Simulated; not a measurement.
# ZrSeS: what a guessed cell relaxes into

The task: take a trial cell of ZrSeS to zero force and stress.

Computed with an electronic-structure code (DFT PBE, scalar-relativistic, plane waves, PAW, unless a step's input says otherwise).

### Step 1. The structure to begin with

It takes space group P3m1 (No. 156, trigonal). The conventional cell has a = 3.866 Å, b = 3.866 Å, c = 18.000 Å, α = 90.00°, β = 90.00°, γ = 120.00°. Zr (site symmetry 3m) has 3 S at 2.65 Å and 3 Se at 2.75 Å as nearest neighbours. Around Se (site symmetry 3m) lie 3 Zr at 2.75 Å. S (site symmetry 3m) is surrounded by 3 Zr at 2.65 Å.

As a file:

```
Zr Se S
1.0
     3.86627    0.00000    0.00000
    -1.93313    3.34828    0.00000
     0.00000    0.00000   18.00000
Zr Se S
1 1 1
Direct
  0.00000 0.00000 0.49500
  0.33333 0.66667 0.58464
  0.66667 0.33333 0.41536
```

A structure generator made this guess: Janus sheet modelled on a layer of ErS2, with Zr on the Er sites. Lengths come from tabulated atomic sizes and are only a guess.

It is a sheet, periodic along a and b, with vacuum along c; volumes and pressures of the box carry no meaning, and space groups named for it are those of the box.

### Step 2. Probe: one point on a coarse mesh

The input, input.yaml:

```yaml
crystal:
  lattice:
    - [3.86626626, 0.0, 0.0]
    - [-1.93313313, 3.34828447, 0.0]
    - [0.0, 0.0, 18.0]
  atoms:
    - { symbol: Zr, position: [0.0, 0.0, 0.495] }
    - { symbol: Se, position: [0.33333333, 0.66666667, 0.58463809] }
    - { symbol: S, position: [0.66666667, 0.33333333, 0.41536191] }
  periodic: [true, true, false]
basis:
  ecutwfc: 420
kpoints:
  mp_grid: { grid: [6, 6, 1] }
hamiltonian:
  xc: pbe
scf:
  occupations: { method: gaussian, width: 0.1 }
  lower_state_search: "off"
output:
  forces: true
  stress: true
  eigenvalues: true
```

On the command line:

```sh
$ dft run input.yaml --threads 1 --pin off --max-ram 2560MiB --backend cpu --events-out ev --progress --plain --runs-dir out
```

The log of the run, cut to the lines that bear on the results:

```text
[...]
SCF converged after 7 iterations
Free energy (F): -10559.232022 eV
[...]
E sigma→0 (E₀):  -10559.232022 eV
Fermi energy:    -5.674864 eV
[...]
--- Forces (eV/Å), atoms counted from 1 ---
  atom   1  Zr     0.00000000    -0.00000000    -0.45810180
  atom   2  Se     0.00000000     0.00000000    -0.38774443
  atom   3  S      0.00000000    -0.00000000     0.84587693
[...]
--- 2D stress c σ (N/m, compression-positive) ---
       -3.695299       0.000000       0.000000
        0.000000      -3.695299       0.000000
        0.000000       0.000000       0.000000
  P = ½ c Tr σ = -3.6953 N/m
--- Band table (eV; the first three rows and the last of 7) ---
  k-point 0: bands = ["-55.5936", "-52.5232", "-52.5232", "-52.5159", "-52.5159", "-52.5113", "-33.5840", "-33.4858", "-33.4858", "-18.4684", "-17.5797", "-9.6455", "-8.6291", "-8.6291", "-6.9175", "-6.1474", "-6.1474", "-4.8000", "-4.8000", "-4.0451", "-1.5898"]
[...]
```

Wall time 5.5 s (1 thread of Arm Neoverse V2, shared host); peak memory 0.47 GiB.

The probe gives largest force 0.85 eV/Å, gap on this mesh 0.95 eV. A cheap, loose relaxation comes first.

[end of part 1 of 3]
